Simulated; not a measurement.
# NiO2 (CdI2 type): which electronic and magnetic state is lowest

Which start takes NiO2 (CdI2 type) lowest in energy? The start comes from a prototype table, not from a measured structure.

Program: an electronic-structure code. Level of theory: DFT PBE, scalar-relativistic, plane waves, PAW. These are calculated values, not measurements.

4 further runs of the same task are left out: 1 for a known fault of the program, 3 that didn't finish. Runs told in other sessions of the task aren't counted.

## (1) The system as given

The structure is trigonal, space group P-3m1 (No. 164). Conventional cell: a = 2.821 Å, b = 2.821 Å, c = 5.355 Å, α = 90.00°, β = 90.00°, γ = 120.00°. Around Ni (site symmetry -3m) lie 6 O at 1.88 Å. O (site symmetry 3m) is surrounded by 3 Ni at 1.88 Å.

Structure file:

```
Ni O
1.0
     2.82123    0.00000    0.00000
    -1.41061    2.44326    0.00000
     0.00000    0.00000    5.35451
Ni O
1 2
Direct
  0.00000 0.00000 0.00000
  0.33333 0.66667 0.17592
  0.66667 0.33333 0.82408
```

This cell comes from an earlier session at PBE: 12.303 Å³/atom at 0.00 GPa, on a 14×14×6 mesh, gap on the mesh 1.14 eV, no moment left.

## (2) No spin polarisation

The input, input.yaml:

```yaml
crystal:
  lattice:
    - [2.8212297808, 0.0, 0.0]
    - [-1.4106148904, 2.44325666, 0.0]
    - [0.0, 0.0, 5.3545096257]
  atoms:
    - { symbol: Ni, position: [0.0, 0.0, 0.0] }
    - { symbol: O, position: [0.3333333333, 0.6666666667, 0.1759224506] }
    - { symbol: O, position: [0.6666666667, 0.3333333333, 0.8240775494] }
basis:
  ecutwfc: 420
  ecutrho_ratio: 4
kpoints:
  mp_grid: { grid: [14, 14, 6] }
hamiltonian:
  xc: pbe
scf:
  occupations: { method: gaussian, width: 0.05 }
output:
  forces: true
  stress: true
  eigenvalues: true
```

Launch:

```bash
dft run input.yaml --threads 2 --pin off --max-ram 2662MiB --backend cpu --events-out ev --progress --plain --runs-dir out
```

Output, shortened:

```text
Warning: RAYON_NUM_THREADS=2 ignored (pool sized by the plan → 2); use --threads N
[...]
Pseudopotentials: kind: paw
Pseudopotential: Ni, paw, valence charge 18, recommended cutoff 420 eV (normal), Ni.paw
Pseudopotential: O, paw, valence charge 6, recommended cutoff 420 eV (normal), O.paw
Functional definition: PBE
[...]
Crystal: 3 atoms, lattice volume = 36.909 Å³
Basis set: ecut = 420 eV, 725 PW (Γ), exchange–correlation on 40×40×72 points (8 copies of the dense FFT grid, shifted against one another)
Bands: 19, of which v1, the nominal top of the filled ones, is band 15 counted from 1 (14 counted from 0)
Symmetry: 12 space group operations
Space group: P-3m1 (ITA 164), of the structure as read, at distance tolerance 3.3e-5 Å
k-points: 128 of 1176
[...]
SCF iter   1: F=—  HF=-6971.770362 eV  |F-HF|=—  |Δ(HF+E_count)|=         —  Δρ=1.08e-2  dr2=2.59e-2  ethr=1.77e-3  ⟨swp⟩=6.3  Hψ=11315  notcnv=0
[...]
SCF iter   7: F=-6971.765689 eV  HF=-6971.765689 eV  |F-HF|=2.39e-9  |Δ(HF+E_count)|=   3.96e-8  Δρ=7.37e-6  dr2=7.53e-9  ethr=3.33e-10  ⟨swp⟩=6.0  Hψ=11065  notcnv=0
[...]
SCF converged after 7 iterations
Free energy (F): -6971.765689 eV
[...]
E sigma→0 (E₀):  -6971.765689 eV
Fermi energy:    5.460369 eV
[...]
--- Forces (eV/Å), atoms counted from 1 ---
  atom   1  Ni     0.00000000     0.00000000     0.00000000
  atom   2  O      0.00000000    -0.00000000    -0.00028786
  atom   3  O      0.00000000     0.00000000     0.00028786
[...]
--- Stress (GPa, compression-positive) ---
       -0.010976      -0.000000      -0.000000
       -0.000000      -0.010976       0.000000
       -0.000000       0.000000       0.032199
  P = ⅓ Tr σ = 0.0034 GPa (0.034 kbar)
--- Band table (eV; the first three rows and the last of 128) ---
  k-point 0: bands = ["-99.1893", "-59.6253", "-59.6253", "-59.3370", "-14.4662", "-12.1639", "-0.4313", "-0.4166", "-0.4166", "2.9053", "2.9053", "3.8876", "3.9141", "3.9141", "4.6747", "7.2080", "7.2080", "12.1220", "15.8561"]
[...]
```

Wall time 2.1 s (2 threads of Arm Neoverse V2, shared host); peak memory 0.35 GiB.

Result: volume 12.303 Å³/atom, pressure 0.00 GPa, mesh gap 1.14 eV.

## (3) Antiferromagnetic, doubled cell, propagation vector (0, 0, 1/2)

The input, input.yaml:

```yaml
crystal:
  lattice:
    - [2.8212297808, 0.0, 0.0]
    - [-1.4106148904, 2.44325666, 0.0]
    - [0.0, 0.0, 10.7090192514]
  atoms:
    - { symbol: Ni, position: [0.0, 0.0, 0.0], spin: 4.0 }
    - { symbol: O, position: [0.3333333333, 0.6666666667, 0.0879612253] }
    - { symbol: O, position: [0.6666666667, 0.3333333333, 0.4120387747] }
    - { symbol: Ni, position: [0.0, 0.0, 0.5], spin: -4.0 }
    - { symbol: O, position: [0.3333333333, 0.6666666667, 0.5879612253] }
    - { symbol: O, position: [0.6666666667, 0.3333333333, 0.9120387747] }
basis:
  ecutwfc: 420
  ecutrho_ratio: 4
kpoints:
  mp_grid: { grid: [14, 14, 3] }
hamiltonian:
  xc: pbe
scf:
  occupations: { method: gaussian, width: 0.05 }
output:
  forces: true
  stress: true
  eigenvalues: true
  populations: true
  write_density: true
  write_potential: true
  elf: true
  volumetric_format: npy
magnetization:
  spin_polarized: true
```

Launch:

```bash
dft run input.yaml --threads 2 --pin off --max-ram 2662MiB --backend cpu --events-out ev --progress --plain --runs-dir out
```

Output, shortened:

```text
Warning: where an SCF of this run starts from atoms to list the orders of its open shells, Ni (site 0, from 0) starts with 2.00 μB on its 3d shell, in the place of the 4.00 μB that the deck gives it: its open shells can hold no more by Hund's first rule. To start from spheres of the given [...]
Warning: RAYON_NUM_THREADS=2 ignored (pool sized by the plan → 2); use --threads N
[...]
Pseudopotentials: kind: paw
Pseudopotential: Ni, paw, valence charge 18, recommended cutoff 420 eV (normal), Ni.paw
Pseudopotential: O, paw, valence charge 6, recommended cutoff 420 eV (normal), O.paw
Functional definition: PBE
[...]
Crystal: 6 atoms, lattice volume = 73.817 Å³
Basis set: ecut = 420 eV, 1463 PW (Γ), exchange–correlation on 40×40×144 points (8 copies of the dense FFT grid, shifted against one another)
Bands: 41, of which v1, the nominal top of the filled ones, is band 30 counted from 1 (29 counted from 0)
Symmetry: 12 space group operations
Space group: P-3m1 (ITA 164), of the structure as read, at distance tolerance 4.2e-5 Å
Magnetic group: BNS 164.90 (UNI 1320), of the structure as read, at distance tolerance 4.2e-5 Å
k-points: 64 of 588
[...]
WARN: the starting moments were not kept: the SCF closed with an absolute magnetisation of 2.0e-6 μB, where they sum to 8 μB in size (2 sites). That is at most 0.1 of that sum. Measured as dr2_m measures the in/out step, that magnetisation stands 1.4e-12 eV from none, at or under the [...]
Per-site moments (μB) at R_I (Å): [(3.81716505888976e-7, 0.7761619009078403), (-2.3570708227996023e-7, 0.7761619009078404), (2.3570708227996023e-7, 0.7761619009078405), (-3.81716505888976e-7, 0.7761619009078403), (2.3570708227996026e-7, 0.7761619009078403), (-2.3570708227996023e-7, [...]
Free energy (F): -13943.531378 eV
[...]
E sigma→0 (E₀):  -13943.531378 eV
Fermi energy:    5.460344 eV
[...]
--- Forces (eV/Å), atoms counted from 1 ---
  atom   1  Ni     0.00000000     0.00000000     0.00000000
  atom   2  O      0.00000000    -0.00000000    -0.00028396
  atom   3  O      0.00000000     0.00000000     0.00028396
  atom   4  Ni     0.00000000     0.00000000     0.00000000
  atom   5  O     -0.00000000     0.00000000    -0.00028396
  atom   6  O      0.00000000     0.00000000     0.00028396
[...]
--- Stress (GPa, compression-positive) ---
       -0.010629      -0.000000      -0.000000
       -0.000000      -0.010629       0.000000
       -0.000000       0.000000       0.032315
  P = ⅓ Tr σ = 0.0037 GPa (0.037 kbar)
--- Band table (eV; the first three rows and the last of 128) ---
[...]
--- Löwdin populations: 6 sites ---
  site symbol       q [e]    m [muB]
     0     Ni     16.7331     0.0000
     1      O      6.5752    -0.0000
     2      O      6.5752     0.0000
     3     Ni     16.7331    -0.0000
     4      O      6.5752     0.0000
     5      O      6.5752    -0.0000
  spilling = 0.003885 (of n_electrons = 60.000000)
```

Wall time 23 s (2 threads of Arm Neoverse V2, shared host); peak memory 0.65 GiB.

In short: volume 12.303 Å³/atom, pressure 0.00 GPa, mesh gap 1.14 eV, no moment left.

Density in a lattice plane of the grid's cell (edges 2.82 and 10.71 Å, at 0.000 of the third edge), which holds Ni.

Values in e/Å³, 12 rows by 6 columns:
```
 0.71  0.41  0.43  0.61  0.43  0.41
 0.03  0.03  0.07  0.10  0.07  0.03
 0.00  0.00  0.01  0.01  0.01  0.00
 0.03  0.03  0.07  0.10  0.07  0.03
 0.71  0.41  0.43  0.61  0.43  0.41
60.22 11.33  0.50  0.28  0.50 11.33
 0.71  0.41  0.43  0.61  0.43  0.41
 0.03  0.03  0.07  0.10  0.07  0.03
 0.00  0.00  0.01  0.01  0.01  0.00
 0.03  0.03  0.07  0.10  0.07  0.03
 0.71  0.41  0.43  0.61  0.43  0.41
60.22 11.33  0.50  0.28  0.50 11.33
```
Columns run along the first of these edges and rows up along the second, over one cell in 6 and 12 even steps from the bottom left corner. Atoms in the plane (fractional): Ni at (0.00, 0.00), Ni at (0.00, 0.50).

ELF in the same plane.

Ten even steps from ' ' (0.00) to '@' (0.73):
```
++::--**--::
....**%%**..
    ==##==  
      ..    
            
      ..    
    ==##==  
....**%%**..
++::--**--::
@@++......++
++::--**--::
....**%%**..
    ==##==  
      ..    
            
      ..    
    ==##==  
....**%%**..
++::--**--::
@@++......++
```
Columns run along the first of these edges and rows up along the second, over one cell in 6 and 20 even steps from the bottom left corner. Atoms in the plane (fractional): Ni at (0.00, 0.00), Ni at (0.00, 0.50).

Both are smooth fields of the valence electrons: close to the nuclei they are not physical.

Outside the cores ELF peaks at 0.89 beside O, off the lines to its neighbours, 0.6 Å from O; 0.83 on the O–Ni line, 0.7 Å from O.

ELF in the plane through atom 1 (Ni) and two of its nearest O neighbours, 7.2 Å on a side, that atom in the middle and its first bond to the right.

Ten even steps from ' ' (0.00) to '@' (0.85):
```
::--@@%%==##@@##--                                
::..**%%@@@@%%==      ......                      
::....------::..  ::++####**--..                  
%%++..::------::::**@@@@@@@@##--                  
%%%%::::++##++::--@@%%++##@@%%==                  
@@%%::::++**++::::%%%%**%%@@##::                  
%%==....::::::....==##@@%%**--    ..----::..      
--..  ..==****++::....::::......--**%%@@%%++..    
    ..**@@@@%%%%##::::======::::##@@@@@@@@%%==    
    ==%%@@**==%%@@::::++%%++::::@@%%==**@@%%==    
    ==%%@@@@@@@@##::::======::::##%%%%@@@@**..    
    ..++%%@@%%**--......::::....::++****==..  ..--
      ..::----..    --**%%@@##==....::::::....==%%
                  ::##@@%%**%%%%::::++**++::::%%@@
                  ==%%@@##++%%@@--::++##++::::%%%%
                  --##@@@@@@@@**::::------::..++%%
                  ..--**####++::  ..::------....::
                      ......      ==%%@@@@%%**..::
                                --##@@##==%%@@--::
```
Atoms in the plane (Å from the middle): O (-1.9, 0.0), O (-0.2, 1.9), Ni (-2.1, 1.9), O (0.2, -1.9), O (1.9, 0.0), Ni (0.0, 0.0), Ni (2.1, -1.9).

## (4) Antiferromagnetic, doubled cell, propagation vector (0, 1/2, 0)

The input, input.yaml:

```yaml
crystal:
  lattice:
    - [2.8212297808, 0.0, 0.0]
    - [-2.8212297808, 4.8865133201, 0.0]
    - [0.0, 0.0, 5.3545096257]
  atoms:
    - { symbol: Ni, position: [0.0, 0.0, 0.0], spin: 4.0 }
    - { symbol: O, position: [0.3333333333, 0.3333333333, 0.1759224506] }
    - { symbol: O, position: [0.6666666667, 0.1666666667, 0.8240775494] }
    - { symbol: Ni, position: [0.0, 0.5, 0.0], spin: -4.0 }
    - { symbol: O, position: [0.3333333333, 0.8333333333, 0.1759224506] }
    - { symbol: O, position: [0.6666666667, 0.6666666667, 0.8240775494] }
basis:
  ecutwfc: 420
  ecutrho_ratio: 4
kpoints:
  mp_grid: { grid: [14, 7, 6] }
hamiltonian:
  xc: pbe
scf:
  occupations: { method: gaussian, width: 0.05 }
output:
  forces: true
  stress: true
  eigenvalues: true
  populations: true
magnetization:
  spin_polarized: true
```

Launch:

```bash
dft run input.yaml --threads 2 --pin off --max-ram 2662MiB --backend cpu --events-out ev --progress --plain --runs-dir out
```

Output, shortened:

```text
Warning: where an SCF of this run starts from atoms to list the orders of its open shells, Ni (site 0, from 0) starts with 2.00 μB on its 3d shell, in the place of the 4.00 μB that the deck gives it: its open shells can hold no more by Hund's first rule. To start from spheres of the given [...]
Warning: RAYON_NUM_THREADS=2 ignored (pool sized by the plan → 2); use --threads N
[...]
Pseudopotentials: kind: paw
Pseudopotential: Ni, paw, valence charge 18, recommended cutoff 420 eV (normal), Ni.paw
Pseudopotential: O, paw, valence charge 6, recommended cutoff 420 eV (normal), O.paw
Functional definition: PBE
[...]
Crystal: 6 atoms, lattice volume = 73.817 Å³
Basis set: ecut = 420 eV, 1445 PW (Γ), exchange–correlation on 40×80×72 points (8 copies of the dense FFT grid, shifted against one another)
Bands: 41, of which v1, the nominal top of the filled ones, is band 30 counted from 1 (29 counted from 0)
Symmetry: 4 space group operations
Space group: P2/m (ITA 10), of the structure as read, at distance tolerance 4.2e-5 Å
Magnetic group: BNS 10.49 (UNI 56), of the structure as read, at distance tolerance 4.2e-5 Å
k-points: 176 of 588
[...]
WARN: the starting moments were not kept: the SCF closed with an absolute magnetisation of 4.5e-6 μB, where they sum to 8 μB in size (2 sites). That is at most 0.1 of that sum. Measured as dr2_m measures the in/out step, that magnetisation stands 1.2e-11 eV from none, at or under the [...]
Per-site moments (μB) at R_I (Å): [(1.314171204132716e-6, 0.7761619008513428), (-9.857015449473656e-8, 0.7761619008513428), (9.857015448838904e-8, 0.776161900851343), (-1.3141712041327163e-6, 0.776161900851343), (9.85701544947366e-8, 0.7761619008513431), (-9.857015448838914e-8, 0.7761619008513431)]
Free energy (F): -13943.531378 eV
[...]
E sigma→0 (E₀):  -13943.531378 eV
Fermi energy:    5.460348 eV
[...]
--- Forces (eV/Å), atoms counted from 1 ---
  atom   1  Ni     0.00000000     0.00000000     0.00000000
  atom   2  O      0.00000000     0.00000002    -0.00030001
  atom   3  O      0.00000000    -0.00000002     0.00030001
  atom   4  Ni     0.00000000     0.00000000     0.00000000
  atom   5  O      0.00000000     0.00000002    -0.00030001
  atom   6  O      0.00000000    -0.00000002     0.00030001
[...]
--- Stress (GPa, compression-positive) ---
       -0.010858       0.000000       0.000000
        0.000000      -0.010859       0.000000
        0.000000       0.000000       0.032090
  P = ⅓ Tr σ = 0.0035 GPa (0.035 kbar)
--- Band table (eV; the first three rows and the last of 352) ---
[...]
--- Löwdin populations: 6 sites ---
  site symbol       q [e]    m [muB]
     0     Ni     16.7331     0.0000
     1      O      6.5752    -0.0000
     2      O      6.5752     0.0000
     3     Ni     16.7331    -0.0000
     4      O      6.5752     0.0000
     5      O      6.5752    -0.0000
  spilling = 0.003885 (of n_electrons = 60.000000)
```

Run time: 62 s. Hardware: 2 threads of Arm Neoverse V2, shared host; peak memory 1.2 GiB.

Read off: volume 12.303 Å³/atom, pressure 0.00 GPa, mesh gap 1.14 eV, no moment left.

(Part 1 of 2 ends here.)
